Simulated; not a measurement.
Born–Oppenheimer molecular dynamics of a periodic cell of 19 atoms, Rb3Ge4Br12 (host RbGeBr3, host structure P2_1/m, one Rb atom removed), cell charge -1. It starts from an unrelaxed structure (largest force component 0.54 eV/Å).

These are results of an electronic-structure code, DFT PBE-D3(BJ), scalar-relativistic, plane waves, PAW, not measurements. Settings: cutoff 420 eV, k mesh 1x1x1, fermi-dirac smearing 0.05 eV, no spin polarisation.

```yaml
ensemble: NVE (velocity Verlet)
time_step: 3 fs
steps_asked: 110
starting_velocities_drawn_for: 1800 K
seed: 762057
```

Frames 15 fs apart, positions in Å, forces in eV/Å.

Velocities at 120.0 fs (Å/ps):

```
Rb 1.35 -3.90 -0.28
Ge 0.14 1.38 -0.85
Ge 5.02 -0.56 3.08
Br -4.70 1.12 1.38
Br 0.20 0.96 3.66
Br -2.67 0.96 2.65
Br -1.44 -0.18 -1.40
Br -0.58 1.13 2.44
Br 2.00 1.89 -2.73
Rb -0.77 -0.68 0.26
Rb -0.85 -2.28 -1.87
Ge -0.10 0.10 -3.70
Ge 4.64 -0.57 -0.67
Br -0.47 -2.22 -4.00
Br -4.33 0.54 2.61
Br 2.32 1.41 1.12
Br 2.76 1.75 -3.99
Br 1.49 0.83 2.94
Br -3.12 -1.15 -0.72
```

```xyz
19
Lattice="-6.2752 -7.6017 0.0000 6.2752 -7.6017 0.0000 -2.2651 0.0000 7.9938" Properties=species:S:1:pos:R:3:forces:R:3 time_fs=120.0 energy_less_start_eV=3.018 T=504
Rb -5.886 -10.070 5.902 0.34 0.14 -0.40
Ge 0.218 -1.449 0.765 -0.71 -1.16 -0.40
Ge -2.784 -13.497 7.244 1.24 0.69 -0.06
Br -2.841 -9.601 1.030 0.33 0.35 0.15
Br 0.411 -5.599 7.546 0.19 -0.10 -0.25
Br -2.491 -11.127 5.916 -0.73 -0.51 0.03
Br -5.766 -7.271 2.387 -0.20 0.18 0.56
Br 3.549 -8.008 5.874 -0.09 0.75 -0.40
Br 0.501 -3.753 1.923 0.14 0.30 0.57
Rb 0.238 -9.252 5.061 0.16 -0.47 0.84
Rb -2.193 -6.305 2.054 -0.93 0.65 0.11
Ge -0.240 -9.491 0.826 0.04 0.35 -0.92
Ge -2.079 -5.593 7.492 -0.34 0.85 -0.38
Br 3.793 -10.239 0.376 0.69 0.95 0.37
Br -6.103 -5.178 7.314 -1.01 -0.95 -0.12
Br -2.488 -3.762 5.480 0.09 -0.42 0.49
Br 0.491 -7.632 2.486 0.57 0.22 -0.32
Br -2.546 -7.131 5.655 -0.03 -1.01 -0.49
Br -0.072 -11.275 2.327 0.24 -0.81 0.61
19
Lattice="-6.2752 -7.6017 0.0000 6.2752 -7.6017 0.0000 -2.2651 0.0000 7.9938" Properties=species:S:1:pos:R:3:forces:R:3 time_fs=135.0 energy_less_start_eV=2.792 T=601
Rb -5.861 -10.126 5.893 0.35 0.19 -0.36
Ge 0.210 -1.446 0.746 -0.64 -1.17 -0.47
Ge -2.691 -13.495 7.290 1.15 0.74 0.09
Br -2.906 -9.580 1.052 0.64 0.36 0.03
Br 0.418 -5.586 7.597 0.47 -0.14 -0.30
Br -2.540 -11.120 5.956 -0.61 -0.39 -0.04
Br -5.790 -7.270 2.374 -0.20 0.22 0.62
Br 3.539 -7.982 5.904 -0.03 0.65 -0.54
Br 0.533 -3.721 1.890 0.03 0.23 0.67
Rb 0.229 -9.268 5.074 0.18 -0.35 0.60
Rb -2.217 -6.331 2.027 -0.78 0.61 0.14
Ge -0.241 -9.485 0.759 -0.13 0.00 -0.33
Ge -2.016 -5.588 7.478 -0.63 0.98 0.00
Br 3.795 -10.260 0.321 0.64 0.94 0.42
Br -6.182 -5.183 7.351 -1.04 -0.99 -0.18
Br -2.452 -3.747 5.503 0.04 -0.44 0.38
Br 0.540 -7.604 2.422 0.42 0.00 -0.25
Br -2.524 -7.133 5.692 -0.07 -1.16 -0.71
Br -0.116 -11.302 2.323 0.20 -0.30 0.23
19
Lattice="-6.2752 -7.6017 0.0000 6.2752 -7.6017 0.0000 -2.2651 0.0000 7.9938" Properties=species:S:1:pos:R:3:forces:R:3 time_fs=150.0 energy_less_start_eV=2.349 T=791
Rb -5.828 -10.178 5.875 0.32 0.26 -0.31
Ge 0.183 -1.477 0.713 -0.57 -0.82 -0.37
Ge -2.564 -13.471 7.339 0.66 0.63 0.31
Br -2.953 -9.549 1.075 0.86 0.35 -0.12
Br 0.438 -5.577 7.640 0.52 -0.15 -0.35
Br -2.606 -11.122 5.995 -0.41 -0.20 -0.15
Br -5.820 -7.265 2.378 -0.22 0.00 0.44
Br 3.529 -7.938 5.920 0.06 0.51 -0.63
Br 0.565 -3.683 1.876 -0.07 0.05 0.76
Rb 0.224 -9.292 5.103 0.19 -0.22 0.35
Rb -2.260 -6.341 2.005 -0.56 0.51 0.20
Ge -0.247 -9.480 0.682 -0.24 -0.26 0.26
Ge -1.971 -5.554 7.464 -0.76 0.81 0.13
Br 3.815 -10.255 0.278 0.55 0.81 0.45
Br -6.288 -5.215 7.384 -0.62 -0.85 -0.24
Br -2.415 -3.743 5.536 -0.02 -0.41 0.24
Br 0.600 -7.575 2.351 0.18 -0.17 -0.21
Br -2.505 -7.166 5.709 -0.06 -1.04 -0.63
Br -0.154 -11.336 2.326 0.19 0.18 -0.13
19
Lattice="-6.2752 -7.6017 0.0000 6.2752 -7.6017 0.0000 -2.2651 0.0000 7.9938" Properties=species:S:1:pos:R:3:forces:R:3 time_fs=165.0 energy_less_start_eV=2.084 T=904
Rb -5.787 -10.223 5.849 0.23 0.34 -0.27
Ge 0.139 -1.532 0.669 -0.52 -0.28 -0.27
Ge -2.420 -13.429 7.397 -1.09 0.14 0.51
Br -2.978 -9.508 1.095 0.98 0.33 -0.26
Br 0.470 -5.572 7.674 0.27 -0.11 -0.40
Br -2.683 -11.130 6.030 -0.14 -0.03 -0.26
Br -5.856 -7.259 2.393 -0.22 -0.29 0.18
Br 3.520 -7.880 5.919 0.16 0.37 -0.62
Br 0.595 -3.644 1.882 -0.13 -0.21 0.83
Rb 0.224 -9.322 5.141 0.20 -0.10 0.14
Rb -2.318 -6.339 1.987 -0.31 0.39 0.29
Ge -0.259 -9.481 0.613 -0.32 -0.30 0.65
Ge -1.948 -5.497 7.453 -0.60 0.33 0.15
Br 3.849 -10.228 0.246 0.40 0.59 0.46
Br -6.409 -5.269 7.410 1.07 -0.35 -0.33
Br -2.379 -3.750 5.575 -0.08 -0.29 0.04
Br 0.665 -7.551 2.275 -0.08 -0.28 -0.18
Br -2.486 -7.227 5.710 -0.02 -0.69 -0.34
Br -0.188 -11.366 2.325 0.20 0.45 -0.31
19
Lattice="-6.2752 -7.6017 0.0000 6.2752 -7.6017 0.0000 -2.2651 0.0000 7.9938" Properties=species:S:1:pos:R:3:forces:R:3 time_fs=180.0 energy_less_start_eV=2.437 T=754
Rb -5.740 -10.259 5.816 0.05 0.42 -0.25
Ge 0.079 -1.596 0.617 -0.34 0.22 -0.19
Ge -2.314 -13.384 7.470 -4.53 -0.72 0.68
Br -2.975 -9.458 1.108 1.00 0.29 -0.37
Br 0.510 -5.571 7.697 -0.11 -0.03 -0.45
Br -2.764 -11.139 6.058 0.23 0.00 -0.31
Br -5.898 -7.261 2.413 -0.20 -0.50 -0.03
Br 3.515 -7.812 5.902 0.20 0.26 -0.52
Br 0.622 -3.610 1.911 -0.16 -0.41 0.82
Rb 0.230 -9.355 5.182 0.19 0.01 -0.04
Rb -2.384 -6.327 1.976 -0.09 0.28 0.40
Ge -0.281 -9.492 0.563 -0.36 -0.18 0.81
Ge -1.942 -5.431 7.447 -0.24 -0.34 0.29
Br 3.894 -10.185 0.228 0.15 0.34 0.46
Br -6.496 -5.331 7.426 4.43 0.49 -0.53
Br -2.345 -3.765 5.616 -0.16 -0.03 -0.27
Br 0.728 -7.535 2.194 -0.29 -0.34 -0.13
Br -2.468 -7.306 5.702 0.00 -0.28 -0.04
Br -0.215 -11.384 2.316 0.24 0.52 -0.33
19
Lattice="-6.2752 -7.6017 0.0000 6.2752 -7.6017 0.0000 -2.2651 0.0000 7.9938" Properties=species:S:1:pos:R:3:forces:R:3 time_fs=195.0 energy_less_start_eV=2.262 T=828
Rb -5.692 -10.285 5.776 -0.23 0.54 -0.27
Ge 0.010 -1.654 0.559 0.14 0.51 -0.04
Ge -2.333 -13.357 7.563 -3.92 -0.65 0.59
Br -2.946 -9.401 1.111 0.87 0.20 -0.41
Br 0.547 -5.569 7.708 -0.41 0.06 -0.47
Br -2.838 -11.149 6.077 0.66 -0.21 -0.24
Br -5.945 -7.277 2.432 -0.19 -0.56 -0.19
Br 3.517 -7.736 5.870 0.15 0.26 -0.32
Br 0.645 -3.587 1.962 -0.21 -0.42 0.65
Rb 0.239 -9.387 5.222 0.15 0.06 -0.15
Rb -2.452 -6.307 1.976 0.08 0.21 0.51
Ge -0.314 -9.507 0.537 -0.29 0.01 0.77
Ge -1.944 -5.374 7.450 0.10 -0.96 0.55
Br 3.943 -10.133 0.221 -0.25 0.11 0.47
Br -6.472 -5.383 7.428 3.76 0.42 -0.71
Br -2.315 -3.781 5.648 -0.23 0.28 -0.62
Br 0.783 -7.528 2.109 -0.42 -0.37 -0.06
Br -2.451 -7.394 5.693 -0.01 0.07 0.16
Br -0.237 -11.389 2.299 0.26 0.44 -0.24
19
Lattice="-6.2752 -7.6017 0.0000 6.2752 -7.6017 0.0000 -2.2651 0.0000 7.9938" Properties=species:S:1:pos:R:3:forces:R:3 time_fs=210.0 energy_less_start_eV=1.843 T=1008
Rb -5.650 -10.297 5.730 -0.54 0.67 -0.33
Ge -0.054 -1.697 0.500 0.98 0.65 0.19
Ge -2.462 -13.349 7.672 -0.59 -0.19 0.01
Br -2.894 -9.338 1.103 0.56 0.08 -0.36
Br 0.573 -5.567 7.706 -0.52 0.11 -0.44
Br -2.895 -11.164 6.091 1.04 -0.55 -0.05
Br -5.997 -7.307 2.446 -0.21 -0.47 -0.32
Br 3.522 -7.654 5.830 0.04 0.32 -0.02
Br 0.662 -3.575 2.030 -0.27 -0.30 0.36
Rb 0.253 -9.419 5.259 0.11 0.04 -0.21
Rb -2.518 -6.282 1.988 0.17 0.19 0.63
Ge -0.355 -9.522 0.533 -0.06 0.23 0.52
Ge -1.943 -5.346 7.469 0.26 -1.27 0.65
Br 3.985 -10.078 0.228 -0.93 -0.14 0.45
Br -6.352 -5.423 7.412 0.44 0.04 -0.55
Br -2.291 -3.789 5.665 -0.28 0.40 -0.77
Br 0.827 -7.530 2.023 -0.48 -0.35 0.04
Br -2.433 -7.479 5.688 -0.02 0.33 0.27
Br -0.251 -11.382 2.275 0.27 0.22 -0.06
19
Lattice="-6.2752 -7.6017 0.0000 6.2752 -7.6017 0.0000 -2.2651 0.0000 7.9938" Properties=species:S:1:pos:R:3:forces:R:3 time_fs=225.0 energy_less_start_eV=1.971 T=954
Rb -5.621 -10.292 5.675 -0.68 0.75 -0.38
Ge -0.089 -1.720 0.447 1.69 0.69 0.36
Ge -2.614 -13.348 7.781 0.72 -0.07 -0.52
Br -2.827 -9.273 1.085 -0.01 -0.01 -0.22
Br 0.586 -5.561 7.692 -0.44 0.12 -0.37
Br -2.923 -11.195 6.103 1.20 -0.77 0.13
Br -6.055 -7.350 2.452 -0.21 -0.35 -0.41
Br 3.528 -7.563 5.789 -0.07 0.31 0.27
Br 0.671 -3.571 2.108 -0.30 -0.19 0.05
Rb 0.269 -9.449 5.290 0.09 0.00 -0.23
Rb -2.580 -6.252 2.017 0.21 0.21 0.74
Ge -0.397 -9.530 0.543 0.40 0.38 0.05
Ge -1.935 -5.354 7.507 0.22 -1.16 0.42
Br 4.001 -10.027 0.247 -1.50 -0.32 0.43
Br -6.215 -5.462 7.380 -0.79 0.02 -0.42
Br -2.275 -3.787 5.661 -0.28 0.23 -0.56
Br 0.858 -7.542 1.938 -0.47 -0.27 0.16
Br -2.416 -7.556 5.690 -0.03 0.51 0.32
Br -0.258 -11.369 2.249 0.26 -0.08 0.18
19
Lattice="-6.2752 -7.6017 0.0000 6.2752 -7.6017 0.0000 -2.2651 0.0000 7.9938" Properties=species:S:1:pos:R:3:forces:R:3 time_fs=240.0 energy_less_start_eV=2.105 T=896
Rb -5.609 -10.268 5.611 -0.57 0.74 -0.37
Ge -0.077 -1.724 0.405 1.39 0.47 0.44
Ge -2.748 -13.349 7.876 0.98 -0.03 -0.85
Br -2.761 -9.209 1.062 -0.73 -0.02 -0.03
Br 0.586 -5.552 7.669 -0.32 0.12 -0.31
Br -2.920 -11.245 6.119 1.02 -0.75 0.22
Br -6.118 -7.403 2.446 -0.17 -0.29 -0.44
Br 3.532 -7.464 5.755 -0.15 0.16 0.48
Br 0.673 -3.572 2.187 -0.29 -0.11 -0.23
Rb 0.288 -9.480 5.316 0.10 -0.06 -0.21
Rb -2.637 -6.216 2.064 0.17 0.26 0.75
Ge -0.426 -9.527 0.555 1.00 0.37 -0.49
Ge -1.921 -5.397 7.557 0.04 -0.84 0.04
Br 3.978 -9.984 0.277 -1.15 -0.20 0.44
Br -6.098 -5.500 7.337 -0.87 0.05 -0.33
Br -2.267 -3.779 5.643 -0.25 -0.05 -0.17
Br 0.877 -7.561 1.857 -0.41 -0.12 0.29
Br -2.400 -7.619 5.701 -0.03 0.60 0.34
Br -0.258 -11.358 2.229 0.24 -0.31 0.45
19
Lattice="-6.2752 -7.6017 0.0000 6.2752 -7.6017 0.0000 -2.2651 0.0000 7.9938" Properties=species:S:1:pos:R:3:forces:R:3 time_fs=255.0 energy_less_start_eV=2.114 T=892
Rb -5.612 -10.226 5.537 -0.28 0.65 -0.28
Ge -0.024 -1.714 0.375 0.40 0.11 0.53
Ge -2.852 -13.351 7.946 1.00 0.01 -1.05
Br -2.714 -9.144 1.037 -1.16 0.02 0.11
Br 0.578 -5.540 7.637 -0.16 0.13 -0.28
Br -2.890 -11.316 6.140 0.64 -0.54 0.25
Br -6.186 -7.463 2.429 -0.09 -0.26 -0.45
Br 3.532 -7.361 5.735 -0.19 -0.05 0.62
Br 0.667 -3.577 2.260 -0.23 -0.07 -0.48
Rb 0.310 -9.512 5.336 0.13 -0.12 -0.18
Rb -2.690 -6.174 2.130 0.08 0.33 0.64
Ge -0.427 -9.514 0.553 1.29 0.14 -0.83
Ge -1.905 -5.464 7.608 -0.22 -0.53 -0.25
Br 3.926 -9.946 0.320 -0.17 0.06 0.40
Br -6.003 -5.537 7.285 -0.71 0.02 -0.19
Br -2.265 -3.772 5.619 -0.22 -0.22 0.13
Br 0.884 -7.584 1.784 -0.29 0.07 0.43
Br -2.385 -7.665 5.721 -0.03 0.62 0.33
Br -0.251 -11.355 2.220 0.22 -0.36 0.55
19
Lattice="-6.2752 -7.6017 0.0000 6.2752 -7.6017 0.0000 -2.2651 0.0000 7.9938" Properties=species:S:1:pos:R:3:forces:R:3 time_fs=270.0 energy_less_start_eV=2.078 T=908
Rb -5.621 -10.167 5.457 -0.03 0.53 -0.11
Ge 0.042 -1.700 0.362 -0.39 -0.16 0.64
Ge -2.927 -13.353 7.984 0.93 0.04 -1.12
Br -2.697 -9.079 1.015 -0.92 -0.02 0.09
Br 0.566 -5.524 7.597 -0.01 0.16 -0.27
Br -2.842 -11.401 6.168 0.26 -0.19 0.22
Br -6.257 -7.531 2.400 0.01 -0.20 -0.40
Br 3.527 -7.259 5.730 -0.20 -0.31 0.66
Br 0.654 -3.584 2.320 -0.17 -0.07 -0.69
Rb 0.335 -9.547 5.352 0.18 -0.18 -0.14
Rb -2.740 -6.124 2.212 0.00 0.36 0.45
Ge -0.391 -9.497 0.527 0.89 -0.19 -0.82
Ge -1.897 -5.548 7.652 -0.46 -0.28 -0.43
Br 3.869 -9.907 0.372 0.53 0.22 0.29
Br -5.927 -5.573 7.228 -0.50 -0.03 -0.02
Br -2.270 -3.771 5.599 -0.19 -0.29 0.28
Br 0.884 -7.604 1.723 -0.12 0.25 0.59
Br -2.370 -7.696 5.750 -0.01 0.57 0.32
Br -0.238 -11.362 2.226 0.19 -0.22 0.45
19
Lattice="-6.2752 -7.6017 0.0000 6.2752 -7.6017 0.0000 -2.2651 0.0000 7.9938" Properties=species:S:1:pos:R:3:forces:R:3 time_fs=285.0 energy_less_start_eV=2.062 T=915
Rb -5.631 -10.095 5.374 0.09 0.43 0.09
Ge 0.096 -1.691 0.367 -0.76 -0.36 0.68
Ge -2.975 -13.353 7.989 0.79 -0.01 -1.01
Br -2.704 -9.015 0.996 -0.30 -0.12 -0.01
Br 0.553 -5.504 7.550 0.05 0.18 -0.27
Br -2.787 -11.491 6.202 0.00 0.34 0.11
Br -6.327 -7.603 2.360 0.12 -0.08 -0.24
Br 3.517 -7.166 5.744 -0.19 -0.64 0.58
Br 0.637 -3.592 2.362 -0.12 -0.11 -0.85
Rb 0.364 -9.587 5.364 0.22 -0.23 -0.09
Rb -2.791 -6.065 2.306 -0.05 0.36 0.24
Ge -0.329 -9.485 0.477 0.13 -0.48 -0.53
Ge -1.901 -5.640 7.683 -0.58 -0.03 -0.53
Br 3.825 -9.862 0.433 0.79 0.24 0.17
Br -5.865 -5.610 7.170 -0.30 -0.04 0.11
Br -2.279 -3.778 5.587 -0.15 -0.28 0.31
Br 0.881 -7.618 1.677 0.06 0.36 0.73
Br -2.356 -7.710 5.788 0.01 0.47 0.29
Br -0.221 -11.374 2.244 0.18 0.01 0.24
```

Of the whole run (330 fs, mean temperature of the second half 884 K): The conserved energy stayed within 0.23 meV per atom of its start (net change 0.13 meV per atom), so the integration is sound. The temperature averaged 0.49 of the 1800 K drawn at the start: a run that starts near a minimum puts about half its kinetic energy into the potential. A run of 0.33 ps of so small a system gives no equilibrium averages. Limits of this set-up: coarse k mesh, charged cell in a uniform background, uncorrected.

The run took 13 min on 1 thread of Arm Neoverse N1, on a shared host, peak memory 0.71 GiB.
